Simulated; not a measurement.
The same calculation of CH₅B₂Cl, SMILES BB(C)Cl as a Python script and as an input file (Python API).

`md_ch5b2cl.py`
```python
# -*- coding: utf-8 -*-
import dft as az
from ase import Atoms
import numpy as np

atoms = Atoms(['B', 'B', 'C', 'Cl', 'H', 'H', 'H', 'H', 'H'], positions=[
    [-0.324, 1.3632, -0.6141],
    [-0.3, -0.2398, -0.4313],
    [0.4609, -0.8581, 0.7853],
    [-1.0599, -1.3287, -1.6526],
    [-0.9585, 1.8612, -1.5587],
    [0.1609, 2.1375, 0.1483],
    [0.4623, -1.965, 0.7684],
    [1.5967, -0.5324, 0.7466],
    [0.05, -0.4842, 1.7912],
])
molecule = az.Crystal.molecule_from_ase(atoms)

calculation = (
    molecule.calculation()
    .basis(gaussian='6-31G')
    .functional('PBE0', dispersion='d4')
    .md('nve', timestep=0.5, steps=30, temperature=800, initial_velocities='maxwell_boltzmann', seed=68)
)
frames = []
calculation.session().plan().execute(on_event=lambda e: frames.append(e['data']) if e['event'] == 'md_step' else None)
print('t (fs)   E_pot (eV)      E_kin (eV)   T (K)   d(0-1) (A)')
for f in frames[::3]:
    xyz = np.array(f['positions_ang'])
    print(f'{f["time_fs"]:6.2f} {f["lagrangian_ev"]:14.5f} {f["e_kin_ev"]:10.5f} {f["temperature_k"]:8.1f} {np.linalg.norm(xyz[0] - xyz[1]):9.4f}')
kept = np.array([f['conserved_ev'] for f in frames])
print(f'conserved energy moves by at most {1000 * np.ptp(kept):.3f} meV')
```

```console
$ python md_ch5b2cl.py
t (fs)   E_pot (eV)      E_kin (eV)   T (K)   d(0-1) (A)
  0.00   -14984.39965    0.72386    800.0    1.6136
  1.50   -14984.23425    0.56050    619.5    1.6001
  3.00   -14984.18735    0.51340    567.4    1.5984
  4.50   -14984.24825    0.57289    633.2    1.6087
  6.00   -14984.25183    0.57606    636.7    1.6292
  7.50   -14984.20369    0.53002    585.8    1.6569
  9.00   -14984.30622    0.63023    696.5    1.6880
 10.50   -14984.32045    0.64408    711.8    1.7193
 12.00   -14984.15825    0.48423    535.2    1.7482
 13.50   -14984.07820    0.40470    447.3    1.7733
 15.00   -14984.14508    0.46965    519.1    1.7935
conserved energy moves by at most 3.467 meV
```

`input.yaml`:
```yaml
crystal:
  periodic: [false, false, false]
  atoms:
    - { symbol: B, position_ang: [-0.324, 1.3632, -0.6141] }
    - { symbol: B, position_ang: [-0.3, -0.2398, -0.4313] }
    - { symbol: C, position_ang: [0.4609, -0.8581, 0.7853] }
    - { symbol: Cl, position_ang: [-1.0599, -1.3287, -1.6526] }
    - { symbol: H, position_ang: [-0.9585, 1.8612, -1.5587] }
    - { symbol: H, position_ang: [0.1609, 2.1375, 0.1483] }
    - { symbol: H, position_ang: [0.4623, -1.965, 0.7684] }
    - { symbol: H, position_ang: [1.5967, -0.5324, 0.7466] }
    - { symbol: H, position_ang: [0.05, -0.4842, 1.7912] }
basis:
  gaussian:
    orbitals: "6-31G"
hamiltonian:
  xc: pbe0
  dispersion: d4
md:
  timestep: 0.5
  n_steps: 30
  ensemble: nve
  temperature: 800.0
  initial_velocities: maxwell_boltzmann
  seed: 68
```

Reading the output:
- These settings explore the input space; basis and method may be short of convergence.
- The trajectory is only some femtoseconds long, so its temperature is not equilibrated; where the script doesn't relax first, it starts from a rough generated geometry.
- The temperature counts the internal degrees of freedom alone.
- Finished in 63 s on 1 thread of Arm Neoverse V1, with other jobs on the host, peak memory 0.19 GiB.

(A comment or docstring line of the script was reworded after the run, the code is as it ran; lines on the test bed's own set-up are left out of the output.)
